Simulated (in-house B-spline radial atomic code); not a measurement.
# Mc⁵⁸⁺: ionisation energy by several methods


Method: scalar-relativistic (X2C), several functionals, spin-polarised, exact exchange averaged over the configuration; spherical all-electron atom at the radial basis limit. Code: in-house B-spline radial atomic code version 1.

**1. Starting point**

| Quantity | Value |
| --- | --- |
| element | moscovium (Z = 115) |
| charge | +58 |
| electrons | 57 |
| configuration | [Kr] 4d10 4f11 |
| nucleus | Fermi, rms radius 6.104 fm |

The outer shells:

[Kr] 4d10 4f11
```
[Kr] core
4d [↑↓][↑↓][↑↓][↑↓][↑↓]
4f [↑↓][↑↓][↑↓][↑↓][↑ ][↑ ][↑ ]
```

Where spins are not typed, each open shell is filled with up spins first.

The configuration is taken from the isoelectronic series, and need not be the lowest at this charge.

**2. M06-2X**

Settings, as recorded:

```ini
Z = 115
electrons = 57.0
configuration = [Kr] 4d10 4f11
hamiltonian = x2c
method = m062x
spin_polarised = True
nucleus = fermi
rms_radius = 6.103572572549927
mass_number = 290
atomic_mass = 290.196235
speed_of_light = 137.035999084
exact_exchange = averaged over the configuration
```

Started as:

```sh
$ python run_scf.py task.json out
```

task.json lists these runs, among others, and the program works through them in turn.

From the run's result record (rounded, not every field):

```text
status: converged
warnings: ["states collapsed into the nucleus by a negative tau potential were left out of the aufbau"]
scf [iteration, energy, orbital gradient]:
  - [1, -48268.7271075, 0.467]
  - [2, -48268.7547291, 0.00571]
  - [3, -48268.7548228, 0.00412]
  - [4, -48268.7548551, 0.00368]
  - [5, -48268.7548953, 0.00333]
  - [6, -48268.7549383, 0.00325]
  - [7, -48268.7549562, 0.00341]
  - [8, -48268.7538445, 0.00899]
  - [9, -48268.7550704, 0.00468]
  - [10, -48268.7526606, 0.0218]
  - [11, -48268.7544062, 0.0118]
  - [12, -48268.7516313, 0.0184]
  - [13, -48268.7520015, 0.0167]
  - [14, -48268.7549021, 0.00551]
  - [15, -48268.7549228, 0.00503]
  - [16, -48268.7546154, 0.00971]
  - [17, -48268.7549459, 0.00285]
  - [18, -48268.7549459, 0.00318]
  - [19, -48268.7549152, 0.0031]
  - [20, -48268.7549848, 0.00402]
  - [21, -48268.7550031, 0.00396]
  - [22, -48268.7549552, 0.00355]
  - [23, -48268.7542962, 0.0108]
  - [24, -48268.7549151, 0.00348]
  - [25, -48268.7522668, 0.0231]
  - [26, -48268.754738, 0.00435]
  - [27, -48268.7547674, 0.00471]
  - [28, -48268.7529522, 0.0219]
  - [29, -48268.7382452, 0.0663]
  - [30, -48268.7529665, 0.0202]
  - [31, -48268.7526438, 0.0223]
  - [32, -48268.7515813, 0.0412]
  - [33, -48268.754905, 0.00464]
  - [34, -48268.7543258, 0.0233]
  - [35, -48268.7549235, 0.00668]
  - [36, -48268.7548567, 0.0094]
  - [37, -48268.754933, 0.00489]
  - [38, -48268.7550233, 0.00467]
  - [39, -48268.7547582, 0.0161]
  - [40, -48268.7550687, 0.004]
  - [41, -48268.7550444, 0.00434]
  - [42, -48268.755107, 0.00405]
  - [43, -48268.7551101, 0.0056]
  - [44, -48268.7551339, 0.00253]
  - [45, -48268.7551424, 0.00264]
  - "... 11 more rows left out ..."
energy [hartree]: {"total": -48268.7551536, "kinetic": 71987.7846124, "nuclear": -130327.77757, "coulomb": 10715.4909613, "exact_exchange": -338.213619091, "xc": -306.039537865}
orbitals [hartree, bohr; first row names the columns]:
  - ["name", "occ", "eps", "<r>", "<r^2>", "<1/r>", "r_max"]
  - ["1s up", 1.0, -7680.4865, 0.0082268, 0.00010452, 255.15, 0.0037208]
  - ["1s down", 1.0, -7680.4877, 0.0082268, 0.00010452, 255.15, 0.0037208]
  - ["2s up", 1.0, -1666.4502, 0.037781, 0.0017718, 64.489, 0.032156]
  - ["2s down", 1.0, -1666.4394, 0.03778, 0.0017717, 64.49, 0.032156]
  - ["2p up", 3.0, -1276.5702, 0.038773, 0.0018739, 34.32, 0.029321]
  - ["2p down", 3.0, -1276.5552, 0.038771, 0.0018737, 34.321, 0.02932]
  - ["3s up", 1.0, -522.85525, 0.10129, 0.011931, 21.329, 0.0946]
  - ["3s down", 1.0, -522.64027, 0.10127, 0.011926, 21.336, 0.094586]
  - ["3p up", 3.0, -418.52396, 0.11055, 0.014328, 13.546, 0.10266]
  - ["3p down", 3.0, -418.2401, 0.1105, 0.014317, 13.552, 0.10264]
  - ["3d up", 5.0, -350.4077, 0.10393, 0.012608, 11.518, 0.085993]
  - ["3d down", 5.0, -350.06326, 0.10384, 0.012585, 11.526, 0.085939]
  - ["4s up", 1.0, -216.70305, 0.21378, 0.051836, 8.932, 0.20818]
  - ["4s down", 1.0, -216.31356, 0.2138, 0.051846, 8.9312, 0.20814]
  - ["4p up", 3.0, -181.42343, 0.23713, 0.064023, 6.323, 0.23129]
  - ["4p down", 3.0, -181.02682, 0.23727, 0.064095, 6.3171, 0.23134]
  - ["4d up", 5.0, -155.32047, 0.24371, 0.068178, 5.4966, 0.23417]
  - ["4d down", 5.0, -154.85244, 0.24399, 0.068322, 5.4872, 0.23426]
  - ["4f up", 7.0, -134.42185, 0.2263, 0.058214, 5.1045, 0.19327]
  - ["4f down", 4.0, -134.07761, 0.22651, 0.058335, 5.1011, 0.19335]
sum_r [bohr^k]: {"-1": 1251.23, "1": 9.008559, "2": 2.062127}
ionisation_energy [hartree]: 134.835702
```

It took 1.4 s on 1 thread, shared host.

The run also solves the next ion with the same method; the record keeps the difference, ionisation_energy. Meta-GGA runs start from a PBE run whose iterations are not counted.

**3. B97-1**

Settings: those of step 2 with these lines changed.

```diff
@@ -4,3 +4,3 @@
 hamiltonian = x2c
-method = m062x
+method = b97_1
 spin_polarised = True
```

From the record:

```text
status: converged
scf [iteration, energy, orbital gradient]:
  - [1, -48052.2944671, 9.44]
  - [2, -48248.6964325, 2.62]
  - [3, -48263.5751716, 0.935]
  - [4, -48265.5616118, 0.332]
  - [5, -48265.8274313, 0.096]
  - [6, -48265.8527637, 0.00209]
  - [7, -48265.8527717, 6.92e-06]
  - [8, -48265.8527717, 3.06e-07]
energy [hartree]: {"total": -48265.8527717, "kinetic": 72001.6604589, "nuclear": -130339.914181, "coulomb": 10715.047115, "exact_exchange": -131.528561686, "xc": -511.117603331}
orbitals [hartree, bohr; first row names the columns]:
  - ["name", "occ", "eps", "<r>"]
  - ["1s up", 1.0, -7662.2887, 0.0082295]
  - ["1s down", 1.0, -7662.2895, 0.0082295]
  - ["2s up", 1.0, -1661.5588, 0.037771]
  - ["2s down", 1.0, -1661.5486, 0.03777]
  - ["2p up", 3.0, -1272.3435, 0.038774]
  - ["2p down", 3.0, -1272.3303, 0.038773]
  - ["3s up", 1.0, -520.79214, 0.10123]
  - ["3s down", 1.0, -520.56011, 0.10119]
  - ["3p up", 3.0, -416.62267, 0.11051]
  - ["3p down", 3.0, -416.3326, 0.11045]
  - ["3d up", 5.0, -348.70296, 0.10392]
  - ["3d down", 5.0, -348.42902, 0.10384]
  - ["4s up", 1.0, -215.7088, 0.21369]
  - ["4s down", 1.0, -215.33374, 0.21378]
  - ["4p up", 3.0, -180.57283, 0.23709]
  - ["4p down", 3.0, -180.23445, 0.23725]
  - ["4d up", 5.0, -154.55106, 0.24381]
  - ["4d down", 5.0, -154.18653, 0.24407]
  - ["4f up", 7.0, -133.75367, 0.22641]
  - ["4f down", 4.0, -133.38693, 0.22667]
sum_r [bohr^k]: {"-1": 1251.423, "1": 9.010245, "2": 2.062838}
ionisation_energy [hartree]: 134.77105
```

Wall time 0.24 s (1 thread, shared host).

**4. TPSSh**

Settings: those of step 3 with these lines changed.

```diff
@@ -4,3 +4,3 @@
 hamiltonian = x2c
-method = b97_1
+method = tpssh
 spin_polarised = True
```

From the record:

```text
status: converged
scf [iteration, energy, orbital gradient]:
  - [1, -48263.73083, 0.184]
  - [2, -48263.7403178, 0.00224]
  - [3, -48263.7403234, 0.000951]
  - [4, -48263.7403242, 0.000414]
  - [5, -48263.7403243, 5.46e-05]
  - [6, -48263.7403243, 2.11e-05]
  - [7, -48263.7403243, 1.27e-05]
  - [8, -48263.7403243, 1.82e-06]
  - [9, -48263.7403243, 8.24e-07]
energy [hartree]: {"total": -48263.7403243, "kinetic": 71990.4601878, "nuclear": -130327.933571, "coulomb": 10714.6758066, "exact_exchange": -62.6313856338, "xc": -578.311361998}
orbitals [hartree, bohr; first row names the columns]:
  - ["name", "occ", "eps", "<r>"]
  - ["1s up", 1.0, -7659.5912, 0.0082297]
  - ["1s down", 1.0, -7659.5919, 0.0082297]
  - ["2s up", 1.0, -1659.8976, 0.037766]
  - ["2s down", 1.0, -1659.8937, 0.037766]
  - ["2p up", 3.0, -1270.9963, 0.038766]
  - ["2p down", 3.0, -1270.9895, 0.038765]
  - ["3s up", 1.0, -519.9458, 0.10121]
  - ["3s down", 1.0, -519.7616, 0.10118]
  - ["3p up", 3.0, -415.90785, 0.11048]
  - ["3p down", 3.0, -415.66185, 0.11043]
  - ["3d up", 5.0, -348.01607, 0.10392]
  - ["3d down", 5.0, -347.79086, 0.10385]
  - ["4s up", 1.0, -215.33587, 0.21372]
  - ["4s down", 1.0, -214.97777, 0.21382]
  - ["4p up", 3.0, -180.29075, 0.23709]
  - ["4p down", 3.0, -179.9751, 0.23724]
  - ["4d up", 5.0, -154.27811, 0.24387]
  - ["4d down", 5.0, -153.95021, 0.2441]
  - ["4f up", 7.0, -133.50289, 0.22648]
  - ["4f down", 4.0, -133.13521, 0.22674]
sum_r [bohr^k]: {"-1": 1251.257, "1": 9.011245, "2": 2.063325}
ionisation_energy [hartree]: 134.727831
```

It took 0.39 s on 1 thread, shared host.

**5. Results**

| method | rung | total energy (hartree) | ΔSCF (eV) | −ε highest (eV) |
| --- | --- | --- | --- | --- |
| M06-2X | global hybrid | -48268.7552 | 3669.07 | 3648.44 (4f down) |
| B97-1 | global hybrid | -48265.8528 | 3667.31 | 3629.64 (4f down) |
| TPSSh | global hybrid | -48263.7403 | 3666.13 | 3622.79 (4f down) |

For the ionisation energy the methods span 2.94 eV, from TPSSh (3666.13 eV) to M06-2X (3669.07 eV), which is 0.080 % of the mean. No tabulated value is at hand. Relativistic terms that a run leaves out are large in so heavy an atom.

What each method cost (CPU seconds, one thread, shared host; runs marked * also made radial tables):

| method | CPU time |
| --- | --- |
| B97-1 | 0.24 s |
| TPSSh | 0.39 s |
| M06-2X | 1.4 s |
